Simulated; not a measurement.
**128-atom supercell of zincblende SiC**

Aim: the perfect cell at several levels of theory (PBEsol, HSE06 and r²SCAN), as the reference that defects and stacks are counted from.

All numbers are computed with the unnamed code (PAW, plane waves).

## 1. Starting point

128 atoms (64 Si, 64 C); a = 12.323 Å, b = 12.323 Å, c = 12.323 Å, α = 60.00°, β = 60.00°, γ = 60.00°.

Steps to follow: (2) PBEsol single point at the single k point (¼, ¼, ¼), on 7 threads; (3) HSE06 single point at the single k point (¼, ¼, ¼), on 7 threads; (4) r²SCAN single point at the single k point (¼, ¼, ¼), on 7 threads.

## 2. Single point with PBEsol

in.yaml

```yaml
crystal:
  lattice:
    - [0.000000, 8.713706, 8.713706]
    - [8.713706, 0.000000, 8.713706]
    - [8.713706, 8.713706, 0.000000]
  atoms:
    - { symbol: Si, position: [0.000000, 0.000000, 0.000000] }
    - { symbol: Si, position: [0.500000, 0.000000, 0.000000] }
    - { symbol: Si, position: [0.000000, 0.500000, 0.000000] }
    - { symbol: Si, position: [0.000000, 0.000000, 0.500000] }
    - { symbol: Si, position: [0.250000, 0.250000, 0.250000] }
    - { symbol: Si, position: [0.500000, 0.500000, 0.000000] }
    - { symbol: Si, position: [0.500000, 0.000000, 0.500000] }
    - { symbol: Si, position: [0.750000, 0.250000, 0.250000] }
    - { symbol: Si, position: [0.000000, 0.500000, 0.500000] }
    - { symbol: Si, position: [0.250000, 0.750000, 0.250000] }
    - { symbol: Si, position: [0.250000, 0.250000, 0.750000] }
    - { symbol: Si, position: [0.500000, 0.500000, 0.500000] }
    - { symbol: Si, position: [0.750000, 0.750000, 0.250000] }
    - { symbol: Si, position: [0.750000, 0.250000, 0.750000] }
    - { symbol: Si, position: [0.250000, 0.750000, 0.750000] }
    - { symbol: Si, position: [0.750000, 0.750000, 0.750000] }
    - { symbol: Si, position: [0.000000, 0.000000, 0.250000] }
    - { symbol: Si, position: [0.250000, 0.250000, 0.000000] }
    - { symbol: Si, position: [0.500000, 0.000000, 0.250000] }
    - { symbol: Si, position: [0.750000, 0.250000, 0.000000] }
    - { symbol: Si, position: [0.000000, 0.500000, 0.250000] }
    - { symbol: Si, position: [0.250000, 0.750000, 0.000000] }
    - { symbol: Si, position: [0.000000, 0.000000, 0.750000] }
    - { symbol: Si, position: [0.250000, 0.250000, 0.500000] }
    - { symbol: Si, position: [0.500000, 0.500000, 0.250000] }
    - { symbol: Si, position: [0.750000, 0.750000, 0.000000] }
    - { symbol: Si, position: [0.500000, 0.000000, 0.750000] }
    - { symbol: Si, position: [0.750000, 0.250000, 0.500000] }
    - { symbol: Si, position: [0.000000, 0.500000, 0.750000] }
    - { symbol: Si, position: [0.250000, 0.750000, 0.500000] }
    - { symbol: Si, position: [0.500000, 0.500000, 0.750000] }
    - { symbol: Si, position: [0.750000, 0.750000, 0.500000] }
    - { symbol: Si, position: [0.000000, 0.250000, 0.000000] }
    - { symbol: Si, position: [0.250000, 0.000000, 0.250000] }
    - { symbol: Si, position: [0.500000, 0.250000, 0.000000] }
    - { symbol: Si, position: [0.750000, 0.000000, 0.250000] }
    - { symbol: Si, position: [0.000000, 0.750000, 0.000000] }
    - { symbol: Si, position: [0.000000, 0.250000, 0.500000] }
    - { symbol: Si, position: [0.250000, 0.500000, 0.250000] }
    - { symbol: Si, position: [0.500000, 0.750000, 0.000000] }
    - { symbol: Si, position: [0.250000, 0.000000, 0.750000] }
    - { symbol: Si, position: [0.500000, 0.250000, 0.500000] }
    - { symbol: Si, position: [0.750000, 0.500000, 0.250000] }
    - { symbol: Si, position: [0.750000, 0.000000, 0.750000] }
    - { symbol: Si, position: [0.000000, 0.750000, 0.500000] }
    - { symbol: Si, position: [0.250000, 0.500000, 0.750000] }
    - { symbol: Si, position: [0.500000, 0.750000, 0.500000] }
    - { symbol: Si, position: [0.750000, 0.500000, 0.750000] }
    - { symbol: Si, position: [0.250000, 0.000000, 0.000000] }
    - { symbol: Si, position: [0.750000, 0.000000, 0.000000] }
    - { symbol: Si, position: [0.000000, 0.250000, 0.250000] }
    - { symbol: Si, position: [0.250000, 0.500000, 0.000000] }
    - { symbol: Si, position: [0.250000, 0.000000, 0.500000] }
    - { symbol: Si, position: [0.500000, 0.250000, 0.250000] }
    - { symbol: Si, position: [0.750000, 0.500000, 0.000000] }
    - { symbol: Si, position: [0.750000, 0.000000, 0.500000] }
    - { symbol: Si, position: [0.000000, 0.750000, 0.250000] }
    - { symbol: Si, position: [0.000000, 0.250000, 0.750000] }
    - { symbol: Si, position: [0.250000, 0.500000, 0.500000] }
    - { symbol: Si, position: [0.500000, 0.750000, 0.250000] }
    - { symbol: Si, position: [0.500000, 0.250000, 0.750000] }
    - { symbol: Si, position: [0.750000, 0.500000, 0.500000] }
    - { symbol: Si, position: [0.000000, 0.750000, 0.750000] }
    - { symbol: Si, position: [0.500000, 0.750000, 0.750000] }
    - { symbol: C, position: [0.062500, 0.062500, 0.062500] }
    - { symbol: C, position: [0.562500, 0.062500, 0.062500] }
    - { symbol: C, position: [0.062500, 0.562500, 0.062500] }
    - { symbol: C, position: [0.062500, 0.062500, 0.562500] }
    - { symbol: C, position: [0.312500, 0.312500, 0.312500] }
    - { symbol: C, position: [0.562500, 0.562500, 0.062500] }
    - { symbol: C, position: [0.562500, 0.062500, 0.562500] }
    - { symbol: C, position: [0.812500, 0.312500, 0.312500] }
    - { symbol: C, position: [0.062500, 0.562500, 0.562500] }
    - { symbol: C, position: [0.312500, 0.812500, 0.312500] }
    - { symbol: C, position: [0.312500, 0.312500, 0.812500] }
    - { symbol: C, position: [0.562500, 0.562500, 0.562500] }
    - { symbol: C, position: [0.812500, 0.812500, 0.312500] }
    - { symbol: C, position: [0.812500, 0.312500, 0.812500] }
    - { symbol: C, position: [0.312500, 0.812500, 0.812500] }
    - { symbol: C, position: [0.812500, 0.812500, 0.812500] }
    - { symbol: C, position: [0.062500, 0.062500, 0.312500] }
    - { symbol: C, position: [0.312500, 0.312500, 0.062500] }
    - { symbol: C, position: [0.562500, 0.062500, 0.312500] }
    - { symbol: C, position: [0.812500, 0.312500, 0.062500] }
    - { symbol: C, position: [0.062500, 0.562500, 0.312500] }
    - { symbol: C, position: [0.312500, 0.812500, 0.062500] }
    - { symbol: C, position: [0.062500, 0.062500, 0.812500] }
    - { symbol: C, position: [0.312500, 0.312500, 0.562500] }
    - { symbol: C, position: [0.562500, 0.562500, 0.312500] }
    - { symbol: C, position: [0.812500, 0.812500, 0.062500] }
    - { symbol: C, position: [0.562500, 0.062500, 0.812500] }
    - { symbol: C, position: [0.812500, 0.312500, 0.562500] }
    - { symbol: C, position: [0.062500, 0.562500, 0.812500] }
    - { symbol: C, position: [0.312500, 0.812500, 0.562500] }
    - { symbol: C, position: [0.562500, 0.562500, 0.812500] }
    - { symbol: C, position: [0.812500, 0.812500, 0.562500] }
    - { symbol: C, position: [0.062500, 0.312500, 0.062500] }
    - { symbol: C, position: [0.312500, 0.062500, 0.312500] }
    - { symbol: C, position: [0.562500, 0.312500, 0.062500] }
    - { symbol: C, position: [0.812500, 0.062500, 0.312500] }
    - { symbol: C, position: [0.062500, 0.812500, 0.062500] }
    - { symbol: C, position: [0.062500, 0.312500, 0.562500] }
    - { symbol: C, position: [0.312500, 0.562500, 0.312500] }
    - { symbol: C, position: [0.562500, 0.812500, 0.062500] }
    - { symbol: C, position: [0.312500, 0.062500, 0.812500] }
    - { symbol: C, position: [0.562500, 0.312500, 0.562500] }
    - { symbol: C, position: [0.812500, 0.562500, 0.312500] }
    - { symbol: C, position: [0.812500, 0.062500, 0.812500] }
    - { symbol: C, position: [0.062500, 0.812500, 0.562500] }
    - { symbol: C, position: [0.312500, 0.562500, 0.812500] }
    - { symbol: C, position: [0.562500, 0.812500, 0.562500] }
    - { symbol: C, position: [0.812500, 0.562500, 0.812500] }
    - { symbol: C, position: [0.312500, 0.062500, 0.062500] }
    - { symbol: C, position: [0.812500, 0.062500, 0.062500] }
    - { symbol: C, position: [0.062500, 0.312500, 0.312500] }
    - { symbol: C, position: [0.312500, 0.562500, 0.062500] }
    - { symbol: C, position: [0.312500, 0.062500, 0.562500] }
    - { symbol: C, position: [0.562500, 0.312500, 0.312500] }
    - { symbol: C, position: [0.812500, 0.562500, 0.062500] }
    - { symbol: C, position: [0.812500, 0.062500, 0.562500] }
    - { symbol: C, position: [0.062500, 0.812500, 0.312500] }
    - { symbol: C, position: [0.062500, 0.312500, 0.812500] }
    - { symbol: C, position: [0.312500, 0.562500, 0.562500] }
    - { symbol: C, position: [0.562500, 0.812500, 0.312500] }
    - { symbol: C, position: [0.562500, 0.312500, 0.812500] }
    - { symbol: C, position: [0.812500, 0.562500, 0.562500] }
    - { symbol: C, position: [0.062500, 0.812500, 0.812500] }
    - { symbol: C, position: [0.562500, 0.812500, 0.812500] }
  symmetry: { detect: false }
kpoints:
  mp_grid: { grid: [1, 1, 1], shift: [0.25, 0.25, 0.25] }
hamiltonian:
  xc: pbesol
scf:
  occupations: { method: fermi_dirac, width: 0.01 }
output:
  forces: true
  eigenvalues: true
  stress: true
  populations: true
  eigenstates: { kpoints: [[0.25, 0.25, 0.25]], e_range: [-6.0, 6.0], localisation: true }
```

The log of the run (excerpt; [...] marks lines left out):

```text
Pseudopotentials: kind: paw
Functional definition: PBEsol
[...]
Crystal: 128 atoms, lattice volume = 1323.240 Å³
Basis set: ecut = 420 eV, 25893 PW (Γ), exchange–correlation on 180×180×180 points (8 copies of the dense FFT grid, shifted against one another)
Bands: 384, of which v1, the nominal top of the filled ones, is band 256 counted from 1 (255 counted from 0)
Symmetry: 1 space group operations
k-points: 1
[...]
SCF iter   1: F=—  HF=-55593.257811 eV  |F-HF|=—  |Δ(HF+E_count)|=         —  Δρ=6.27e-3  dr2=5.88e-1  ethr=1.77e-3  ⟨swp⟩=6.0  Hψ=1727  notcnv=0  defer=39
[...]
SCF iter   7: F=-55593.084501 eV  HF=-55593.084501 eV  |F-HF|=2.78e-9  |Δ(HF+E_count)|=   4.92e-8  Δρ=8.63e-7  dr2=9.79e-9  ethr=1.95e-11  ⟨swp⟩=14.0  Hψ=2304  notcnv=0
[...]
NSCF: frozen V_eff on 1 k-points
SCF converged after 7 iterations
Free energy (F): -55593.084501 eV
[...]
E sigma→0 (E₀):  -55593.084501 eV
Fermi energy:    10.181600 eV
[...]
--- Forces (eV/Å), atoms counted from 1 ---
  atom   1  Si    -0.01899861    -0.01900036    -0.01899569
  atom   2  Si    -0.01900450    -0.01899573    -0.01899661
  atom   3  Si    -0.01899363    -0.01899617    -0.01900248
  atom   4  Si    -0.01900706    -0.01899854    -0.01899680
  atom   5  Si    -0.01900081    -0.01899525    -0.01900158
  atom   6  Si    -0.01899750    -0.01899807    -0.01899822
  atom   7  Si    -0.01899962    -0.01900503    -0.01899779
  atom   8  Si    -0.01899647    -0.01900237    -0.01900260
[...]
--- Stress (GPa, compression-positive) ---
        0.201837      -0.506975      -0.506974
       -0.506975       0.201837      -0.506974
       -0.506974      -0.506974       0.201837
  P = ⅓ Tr σ = 0.2018 GPa (2.018 kbar)
--- Band table (eV) ---
  k-point 0: bands = [... 244 lower levels ..., "8.6595", "8.8818", "8.8818", "8.8818", "8.9600", "8.9600", "8.9600", "9.0263", "9.0544", "9.0544", "9.4020", "9.4020", "10.9652", "10.9652", "10.9652", "12.2931", "12.2931", "12.2931", "12.9360", "12.9360", "12.9360", "13.0108", "13.0108", [...]
--- Löwdin populations: 128 sites ---
  site symbol       q [e]
     0     Si      2.9574
     1     Si      2.9574
[... 126 atoms left out ...]
  spilling = 0.009545 (of n_electrons = 512.000000)
```

Wall time 57 s (7 threads, shared host); peak memory 4.1 GiB.

Top filled level 9.402 eV, lowest empty level 10.965 eV: 1.56 eV apart at the single k point (¼, ¼, ¼).

The states next to the gap (eigenstates.tsv), from the top filled level:

| level (eV) | spin | filling | atoms sharing it | main element | its share | largest atom |
| --- | --- | --- | --- | --- | --- | --- |
| -0.38 | both | 2.00 | 99.8 | C | 0.77 | – |
| -0.35 | both | 2.00 | 100.4 | C | 0.76 | – |
| -0.35 | both | 2.00 | 100.4 | C | 0.76 | – |
| 0.00 | both | 2.00 | 96.3 | C | 0.79 | – |
| 0.00 | both | 2.00 | 96.3 | C | 0.79 | – |
| 1.56 | both | 0.00 | 120.8 | Si | 0.62 | – |
| 1.56 | both | 0.00 | 120.8 | Si | 0.62 | – |
| 1.56 | both | 0.00 | 120.8 | Si | 0.62 | – |

## 3. Single point with HSE06

Changes to in.yaml since step 2:

```diff
@@ -138,3 +138,3 @@
 hamiltonian:
-  xc: pbesol
+  xc: hse06
 scf:
@@ -144,3 +144,2 @@
   eigenvalues: true
-  stress: true
   populations: true
```

The log of the run:

```text
Pseudopotentials: kind: paw
Functional definition: HSE06
  parameter a = 0.25
  parameter omega = 0.11/bohr
  exchange = pbe_x - a*pbe_x_sr(omega) + a*exact_x_sr(omega)
  correlation = pbe_c
Crystal: 128 atoms, lattice volume = 1323.240 Å³
Basis set: ecut = 420 eV, 25893 PW (Γ), exchange–correlation on 180×180×180 points (8 copies of the dense FFT grid, shifted against one another)
Bands: 384, of which v1, the nominal top of the filled ones, is band 256 counted from 1 (255 counted from 0)
Symmetry: 1 space group operations
k-points: 1
Non-local potential: Si, projectors of the file, l = 0: 2, l = 1: 2, l = 2: 2
Non-local potential: C, projectors of the file, l = 0: 2, l = 1: 2, l = 2: 1
PAW form: soft (Blöchl's): semilocal exchange-correlation on the pseudo side does not see the compensation charge
PAW frozen core: Si, regenerated for the run's functional, and the local potential with it (the file was generated under x = pbe(κ = 0.804, μ = 0.2195149727645171), c = pbe(β = 0.06672455060314922))
PAW frozen core: C, regenerated for the run's functional, and the local potential with it (the file was generated under x = pbe(κ = 0.804, μ = 0.2195149727645171), c = pbe(β = 0.06672455060314922))
PAW one-centre angular grid: Si, 110 points (default); XC on 64 Gauss nodes
PAW one-centre angular grid: C, 110 points (default); XC on 64 Gauss nodes
Initial density: superposition of atomic densities (neutral atoms: chi_scale 0, normalization atom), corrected by the library's trained network
Initial wavefunctions: pseudopotential atomic-orbital guess
Functional: x = pbe(κ = 0.804, μ = 0.2195149727645171), c = pbe(β = 0.06672455060314922), warm-up for x = pbe(κ = 0.804, μ = 0.2195149727645171) + 0.25 (exact − pbe) at short range (hse, ω = 0.20786987370883472 Å⁻¹), c = pbe(β = 0.06672455060314922); HSE06 as pw.x's `hse` composes it (authors' and Libxc's form: `xc: wpbeh`)
SCF iter   1: F=—  HF=-56773.800783 eV  |F-HF|=—  |Δ(HF+E_count)|=         —  Δρ=1.75e-3  dr2=1.59e-2  ethr=1.77e-3  ⟨swp⟩=13.0  Hψ=2080  notcnv=0
preconditioner: auto → none  [insulator: Δε(μ)=1.677 eV  Ē_g=11.938 eV  σ=0.010 eV  W_gap=1.00  n_scr=282 (ndim 8)  ℏωp=23.1 eV  f_vac=0.000  D(μ)=0.00/eV (n_scr^D=0)]
SCF iter   2: F=—  HF=-56773.818012 eV  |F-HF|=—  |Δ(HF+E_count)|=   1.72e-2  Δρ=8.58e-4  dr2=3.44e-3  ethr=3.11e-6  ⟨swp⟩=20.0  Hψ=1588  notcnv=3
iter 3 solved again at ethr=1.59e-8 eV; its pass at ethr=6.72e-7 eV (dr2=8.14e-5 eV) is discarded
SCF iter   3: F=-56773.821355 eV  HF=-56773.821368 eV  |F-HF|=1.33e-5  |Δ(HF+E_count)|=   3.36e-3  Δρ=8.98e-5  dr2=8.91e-5  ethr=1.59e-8  ⟨swp⟩=4.0  Hψ=1598  notcnv=0
SCF 1 stopped early in 3 iterations: F = -56773.821355 eV  dr2 = 8.91e-5
Initial density: handed on by an earlier stage of this run
Initial wavefunctions: those handed on with the density
Functional: x = pbe(κ = 0.804, μ = 0.2195149727645171) + 0.25 (exact − pbe) at short range (hse, ω = 0.20786987370883472 Å⁻¹), c = pbe(β = 0.06672455060314922); HSE06 as pw.x's `hse` composes it (authors' and Libxc's form: `xc: wpbeh`)
Exchange kernel: α = 0.2500, screened, ω = 0.2079 Å⁻¹, Wigner–Seitz truncation, v(0) = 959.6247 eV·Å³, q-mesh 1×1×1, nearest image of the exchange supercell L = 12.32 Å, pair-density grid 48×48×48, without the augmentation charges, whose exchange is taken in its separable form (sized by the pseudopotential files, 72×72×72 at the most)
Frozen-core exchange: fock
SCF iter   1: F=—  HF=-56815.034298 eV  |F-HF|=—  |Δ(HF+E_count)|=         —  Δρ=5.66e-3  dr2=2.49e-1  ethr=1.74e-7  ⟨swp⟩=12.0  Hψ=2433  notcnv=0
preconditioner: auto → none  [insulator: Δε(μ)=2.576 eV  Ē_g=13.703 eV  σ=0.010 eV  W_gap=1.00  n_scr=282 (ndim 8)  ℏωp=23.1 eV  f_vac=0.000  D(μ)=0.00/eV (n_scr^D=0)]
SCF iter   2: F=—  HF=-56814.939146 eV  |F-HF|=—  |Δ(HF+E_count)|=   9.52e-2  Δρ=2.60e-3  dr2=5.64e-2  ethr=1.74e-7  ⟨swp⟩=5.0  Hψ=1344  notcnv=0
SCF iter   3: F=—  HF=-56815.078640 eV  |F-HF|=—  |Δ(HF+E_count)|=   1.39e-1  Δρ=6.60e-4  dr2=6.11e-3  ethr=1.74e-7  ⟨swp⟩=5.0  Hψ=1471  notcnv=0
SCF iter   4: F=—  HF=-56815.076948 eV  |F-HF|=—  |Δ(HF+E_count)|=   1.69e-3  Δρ=2.33e-4  dr2=1.13e-3  ethr=1.74e-7  ⟨swp⟩=4.0  Hψ=1049  notcnv=0
SCF iter   5: F=—  HF=-56815.078371 eV  |F-HF|=—  |Δ(HF+E_count)|=   1.42e-3  Δρ=1.07e-4  dr2=2.28e-4  ethr=1.74e-7  ⟨swp⟩=4.0  Hψ=991  notcnv=0
SCF iter   6: F=—  HF=-56815.078346 eV  |F-HF|=—  |Δ(HF+E_count)|=   2.45e-5  Δρ=4.45e-5  dr2=1.55e-4  ethr=4.19e-8  ⟨swp⟩=3.0  Hψ=736  notcnv=0
SCF iter   7: F=-56815.078311 eV  HF=-56815.078314 eV  |F-HF|=2.49e-6  |Δ(HF+E_count)|=   3.27e-5  Δρ=1.94e-5  dr2=1.79e-5  ethr=2.76e-8  ⟨swp⟩=3.0  Hψ=716  notcnv=0
SCF 2 stopped early in 7 iterations: F = -56815.078311 eV  dr2 = 1.79e-5
  Residual-converged pass: ⟨swp⟩=4.0  Hψ=1027  notcnv=0  max |occ|·‖R‖ = 5.4e-6 eV (tolerance 6.7e-6 eV)  dr2=1.80e-5  dr2_onsite=8.02e-8  max |Δocc| = 0.0e0
hybrid outer 1: dexx = +1.687e-1 eV, tail = 6.42e-5 eV
SCF iter   1: F=—  HF=-56815.077399 eV  |F-HF|=—  |Δ(HF+E_count)|=         —  Δρ=1.89e-5  dr2=1.10e-5  ethr=6.27e-8  ⟨swp⟩=8.0  Hψ=1069  notcnv=0
preconditioner: auto → none  [insulator: Δε(μ)=2.605 eV  Ē_g=13.711 eV  σ=0.010 eV  W_gap=1.00  n_scr=282 (ndim 8)  ℏωp=23.1 eV  f_vac=0.000  D(μ)=0.00/eV (n_scr^D=0)]
SCF iter   2: F=—  HF=-56815.077397 eV  |F-HF|=—  |Δ(HF+E_count)|=   2.49e-6  Δρ=5.37e-6  dr2=6.10e-7  ethr=2.00e-9  ⟨swp⟩=4.0  Hψ=773  notcnv=0
SCF iter   3: F=—  HF=-56815.077397 eV  |F-HF|=—  |Δ(HF+E_count)|=   3.91e-7  Δρ=4.48e-6  dr2=2.50e-7  ethr=1.04e-10  ⟨swp⟩=8.0  Hψ=912  notcnv=0
SCF iter   4: F=-56815.077397 eV  HF=-56815.077397 eV  |F-HF|=3.83e-9  |Δ(HF+E_count)|=   6.87e-8  Δρ=1.24e-6  dr2=7.93e-9  ethr=4.60e-11  ⟨swp⟩=4.0  Hψ=958  notcnv=0
SCF 3 converged in 4 iterations: F = -56815.077397 eV  dr2 = 7.93e-9
  Residual-converged pass: ⟨swp⟩=2.0  Hψ=640  notcnv=0  max |occ|·‖R‖ = 2.5e-6 eV (tolerance 3.6e-6 eV)  dr2=8.02e-9  dr2_onsite=3.85e-10  max |Δocc| = 0.0e0
hybrid outer 2: dexx = +5.353e-7 eV, tail = 1.76e-8 eV, Δε = 4.85e-4 eV (about 1.28e-5 eV left of the loop's levels), ΔF = 2.41e-3 eV/Å (tail 2.24e-4)
NSCF: frozen V_eff on 1 k-points
hybrid SCF converged: 2 outer / 11 inner (+3 warm-up), last move |dexx| = 5.35e-7 eV, tail = 1.76e-8 eV
Stability not checked: this state was not tested for a lower state beside it, because the functional holds exact exchange (a hybrid, or Hartree-Fock), whose exchange loop this test does not read (fock_operator; see scf.lower_state_search)
Free energy (F): -56815.077397 eV
Harris-Foulkes:  -56815.077397 eV  (|F-HF|=3.83e-9)
Internal energy: -56815.077397 eV  (E = F + TS)
E sigma→0 (E₀):  -56815.077397 eV
Fermi energy:    10.125415 eV
--- Per-component energies (eV) ---
  E_band       = 1239.611541
  E_kinetic    = 8703.600616
  E_local      = -6623.093801  (includes V_loc(G=0)·N_el)
  E_nonlocal   = 3232.941157
  E_hartree    = 2065.580168
  E_xc         = -5486.881163
  E_vxc        = -5655.555030  (∫ρ·V_xc dr)
  E_exx        = -974.123203  (= α·E_x^exact, valence–valence)
  E_paw        = -39497.256235  (= ΣΔE_a)
  E_vpaw       = -601.198608  (= ΣTr[D̂ρ^β])
  E_aug_tail   = 0.000689  (compensation charges beyond the density's cutoff)
  E_ewald      = -18230.960207
  E_core_change = -4.885413  (= ΣΔE_core)
  E_smearing   = -0.000000  (= −TS)
  E_closure    = -0.000005  (closes the sum)
  Σ components = -56815.077397   (vs F -56815.077397, Δ=7.28e-12)
--- Forces (eV/Å), atoms counted from 1 ---
  atom   1  Si    -0.01908969    -0.01909786    -0.01910041
  atom   2  Si    -0.01913359    -0.01913682    -0.01915039
[... 23 atoms left out ...]
  atom  26  Si    -0.01914638    -0.01914452    -0.01915821
[... 16 atoms left out ...]
  atom  43  Si    -0.01915012    -0.01916051    -0.01915742
[... 16 atoms left out ...]
  atom  60  Si    -0.01914886    -0.01915380    -0.01915762
[... 16 atoms left out ...]
  atom  77  C      0.01915515     0.01914144     0.01917610
[... 5 atoms left out ...]
  atom  83  C      0.01916551     0.01913155     0.01916706
[... 15 atoms left out ...]
  atom  99  C      0.01915687     0.01913166     0.01915801
[... 14 atoms left out ...]
  atom 114  C      0.01915476     0.01913896     0.01915879
[... 6 atoms left out ...]
  atom 121  C      0.01915186     0.01913930     0.01916049
[... 7 atoms left out ...]
  max |Σ_I F_I| component: 7.96e-5 eV/Å
--- Band table (eV) ---
  k-point 0: bands = [... 244 lower levels ..., "8.0163", "8.2879", "8.2879", "8.2879", "8.3492", "8.3492", "8.3492", "8.4381", "8.4565", "8.4565", "8.8250", "8.8250", "11.4299", "11.4299", "11.4299", "12.8360", "12.8360", "12.8360", "13.5272", "13.5272", "13.5272", "13.6106", "13.6106", "13.6106", ... 116 higher levels ...]
--- Löwdin populations: 128 sites ---
  site symbol       q [e]
     0     Si      2.9089
     1     Si      2.9089
[... 126 atoms left out ...]
  spilling = 0.010071 (of n_electrons = 512.000000)
```

Wall time 11 min (7 threads, shared host); peak memory 8.9 GiB.

Top filled level 8.825 eV, lowest empty level 11.430 eV: 2.60 eV apart at the single k point (¼, ¼, ¼).

Frontier states and how far they spread:

| level (eV) | spin | filling | atoms sharing it | main element | its share | largest atom |
| --- | --- | --- | --- | --- | --- | --- |
| -0.39 | both | 2.00 | 100.3 | C | 0.76 | – |
| -0.37 | both | 2.00 | 100.8 | C | 0.76 | – |
| -0.37 | both | 2.00 | 100.8 | C | 0.76 | – |
| 0.00 | both | 2.00 | 97.1 | C | 0.78 | – |
| 0.00 | both | 2.00 | 97.1 | C | 0.78 | – |
| 2.60 | both | 0.00 | 120.1 | Si | 0.63 | – |
| 2.60 | both | 0.00 | 120.1 | Si | 0.63 | – |
| 2.60 | both | 0.00 | 120.1 | Si | 0.63 | – |

(Part 1 of 2 ends here.)
